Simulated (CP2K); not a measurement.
# CH4ClGa (SMILES [CH3][GaH][Cl]) at GFN1-xTB

What is the vertical ionisation energy of CH4ClGa at GFN1-xTB? 

Program for the calculation: CP2K 2026.2.

9 further runs of the same task are left out: 5 that didn't finish, 4 set aside as unsound or not needed. Runs told in other sessions of the task aren't counted.

**1. Starting point**

The species is CH4ClGa (7 atoms), meant as a singlet with charge 0. SMILES: `[CH3][GaH][Cl]`. The shape is that of a PBE0-D4/def2-TZVP optimisation.

Bond lengths: C1–Ga2 1.952 Å, Ga2–Cl3 2.160 Å, C1–H4 1.093 Å, C1–H5 1.089 Å, C1–H6 1.093 Å, Ga2–H7 1.560 Å. Angles: C1–Ga2–Cl3 116.2°, C1–Ga2–H7 130.1°, Cl3–Ga2–H7 113.7°, Ga2–C1–H4 110.2°, Ga2–C1–H5 110.9°, Ga2–C1–H6 109.9°, H4–C1–H5 109.3°, H4–C1–H6 107.4°, H5–C1–H6 109.1°.

**2. A single-point energy at GFN1-xTB**

The input, mol.inp:

```
&FORCE_EVAL
 METHOD Quickstep
 &DFT
  # Quickstep
  &QS
   METHOD XTB
   EPS_DEFAULT 1.0E-10
   &XTB
    GFN_TYPE 1
    CHECK_ATOMIC_CHARGES F
   &END XTB
  &END QS
  &POISSON
   PERIODIC NONE
   POISSON_SOLVER ANALYTIC
  &END POISSON
  # self-consistent field
  &SCF
   SCF_GUESS ATOMIC
   EPS_SCF 1.0E-07
   MAX_SCF 150
   ADDED_MOS 4
   &DIAGONALIZATION
    ALGORITHM STANDARD
   &END DIAGONALIZATION
   &MIXING
    METHOD BROYDEN_MIXING
    ALPHA 0.4
    NBUFFER 8
   &END MIXING
   &SMEAR ON
    METHOD FERMI_DIRAC
    ELECTRONIC_TEMPERATURE [K] 300
   &END SMEAR
  &END SCF
  # extra output
  &PRINT
   &MOMENTS
    PERIODIC F
    REFERENCE COM
    MAX_MOMENT 1
   &END MOMENTS
   &MO ON
    ENERGIES T
    OCCUPATION_NUMBERS T
    NDIGITS 6
    &EACH
     QS_SCF 0
    &END EACH
    ADD_LAST NUMERIC
   &END MO
   &HIRSHFELD OFF
   &END HIRSHFELD
  &END PRINT
 &END DFT
 # structure
 &SUBSYS
  # box in angstrom
  &CELL
   ABC 19.5 19.4 18.9
   PERIODIC NONE
  &END CELL
  &COORD
   C     -0.730500     0.588300    -0.200700
   Ga     0.846300    -0.538100     0.035700
   Cl     0.865000    -1.794800     1.792800
   H     -0.435900     1.637200    -0.283800
   H     -1.418300     0.473600     0.636300
   H     -1.245900     0.318700    -1.126000
   H      2.119300    -0.684800    -0.854300
  &END COORD
  &TOPOLOGY
   &CENTER_COORDINATES
   &END CENTER_COORDINATES
  &END TOPOLOGY
 &END SUBSYS
&END FORCE_EVAL

&GLOBAL
 PROJECT mol
 RUN_TYPE ENERGY
 PRINT_LEVEL MEDIUM
&END GLOBAL
```

Started as:

```sh
OMP_NUM_THREADS=1 cp2k.psmp -i mol.inp -o mol.out
```

Output:

```text
CP2K| version string:                                       CP2K version 2026.2
[...]
 GLOBAL| Method name                                                        CP2K
[...]
 GLOBAL| Run type                                                         ENERGY
[...]
                             - Atoms:                                          7
[...]
                             - Spherical basis functions:                     30
[...]
 Number of electrons:                                                         18
[...]
     1 NoMix/Diag. 0.40E+00    0.0     0.26472689        -9.8855012799 -9.89E+00
[...]
    36 Broy./Diag. 0.40E+00    0.0     0.00000005        -9.8946968498 -5.48E-08
  *** SCF run converged in    36 steps ***
[...]
  Fermi energy:                                                -0.22859971561703
[...]
 TB_DIPOLE| Moment [Debye]         -0.57831550       1.36003750      -1.42655505
 TB_DIPOLE| Derivative [a.u.]       0.00000000       0.00000000       0.00000000
[...]
 ENERGY| Total FORCE_EVAL ( QS ) energy [hartree]             -9.894696849827731
[...]
```

Wall time 1.4 s (1 thread of Intel Xeon Platinum 8259CL at 2.50GHz (Skylake/Cascade Lake), shared host); peak memory 0.2 GiB.

**3. The doublet cation**

The input, calc.inp:

```
&FORCE_EVAL
 METHOD QS
 &DFT
  CHARGE 1
  MULTIPLICITY 2
  LSD T
  &QS
   METHOD XTB
   EPS_DEFAULT 1.0E-10
   &XTB
    GFN_TYPE 1
    CHECK_ATOMIC_CHARGES F
   &END XTB
  &END QS
  &POISSON
   PERIODIC NONE
   POISSON_SOLVER ANALYTIC
  &END POISSON
  &SCF
   SCF_GUESS ATOMIC
   EPS_SCF 1.0E-07
   MAX_SCF 150
   ADDED_MOS 4
   &DIAGONALIZATION
    ALGORITHM STANDARD
   &END DIAGONALIZATION
   &MIXING
    METHOD BROYDEN_MIXING
    ALPHA 0.4
    NBUFFER 8
   &END MIXING
   &SMEAR ON
    METHOD FERMI_DIRAC
    ELECTRONIC_TEMPERATURE [K] 300
    FIXED_MAGNETIC_MOMENT 1.0
   &END SMEAR
  &END SCF
  &PRINT
   &MOMENTS
    PERIODIC F
    REFERENCE COM
    MAX_MOMENT 1
   &END MOMENTS
   &MO ON
    ENERGIES T
    OCCUPATION_NUMBERS T
    NDIGITS 6
    &EACH
     QS_SCF 0
    &END EACH
    ADD_LAST NUMERIC
   &END MO
   &HIRSHFELD OFF
   &END HIRSHFELD
  &END PRINT
 &END DFT
 &SUBSYS
  &CELL
   ABC 19.5 19.4 18.9
   PERIODIC NONE
  &END CELL
  &COORD
   C     -0.730500     0.588300    -0.200700
   Ga     0.846300    -0.538100     0.035700
   Cl     0.865000    -1.794800     1.792800
   H     -0.435900     1.637200    -0.283800
   H     -1.418300     0.473600     0.636300
   H     -1.245900     0.318700    -1.126000
   H      2.119300    -0.684800    -0.854300
  &END COORD
  &TOPOLOGY
   &CENTER_COORDINATES
   &END CENTER_COORDINATES
  &END TOPOLOGY
 &END SUBSYS
&END FORCE_EVAL

&GLOBAL
 PROJECT calc
 RUN_TYPE ENERGY
 PRINT_LEVEL MEDIUM
&END GLOBAL
```

Started as:

```sh
OMP_NUM_THREADS=1 cp2k.psmp -i calc.inp -o calc.out
```

Output:

```text
CP2K| version string:                                       CP2K version 2026.2
[...]
 GLOBAL| Method name                                                        CP2K
[...]
 GLOBAL| Run type                                                         ENERGY
[...]
                             - Atoms:                                          7
[...]
                             - Spherical basis functions:                     30
[...]
 Number of electrons:                                                          9
[...]
     1 NoMix/Diag. 0.40E+00    0.0     0.65050895        -9.3306863898 -9.33E+00
[...]
    78 Broy./Diag. 0.40E+00    0.0     0.00000003        -9.3603690794 -1.03E-07
  *** SCF run converged in    78 steps ***
[...]
  Fermi energy:                                                -0.54262518442603
[...]
 TB_DIPOLE| Moment [Debye]         -1.19432206       2.04692757      -1.87325551
 TB_DIPOLE| Derivative [a.u.]       0.00000000       0.00000000       0.00000000
[...]
 ENERGY| Total FORCE_EVAL ( QS ) energy [hartree]             -9.360369079368880
[...]
```

Run time: 1.6 s. Hardware: 1 thread of Intel Xeon Platinum 8259CL at 2.50GHz (Skylake/Cascade Lake), shared host; peak memory 0.19 GiB.

**4. What came out**

At GFN1-xTB:

| quantity | value |
| --- | --- |
| singlet CH4ClGa: total energy | -9.89470 Eh |
| singlet CH4ClGa: dipole moment (from atomic charges alone) | 2.05 D |
| singlet CH4ClGa: HOMO energy | -11.74 eV |
| singlet CH4ClGa: LUMO energy | -5.32 eV |
| singlet CH4ClGa: HOMO–LUMO gap | 6.41 eV |
| singlet CH4ClGa: dispersion energy | -4.55 kJ/mol |
| doublet cation: total energy | -9.36037 Eh |
| doublet cation: HOMO energy (highest over α and β) | -17.35 eV |
| doublet cation: LUMO energy (lowest over α and β) | -17.35 eV |
| doublet cation: dispersion energy | -4.55 kJ/mol |
| vertical ionisation energy (to the doublet cation) | 14.540 eV |

The vertical ionisation energy comes to 14.54 eV (335 kcal/mol). xTB total energies overstate such differences by several eV unless an empirical shift is taken off; none is applied here. The dipole (singlet CH4ClGa) comes from point charges on the atoms alone, without atomic dipoles, so it is partial. HOMO and LUMO (doublet cation) coincide because both belong to a partly filled level; that is no closing of a gap.
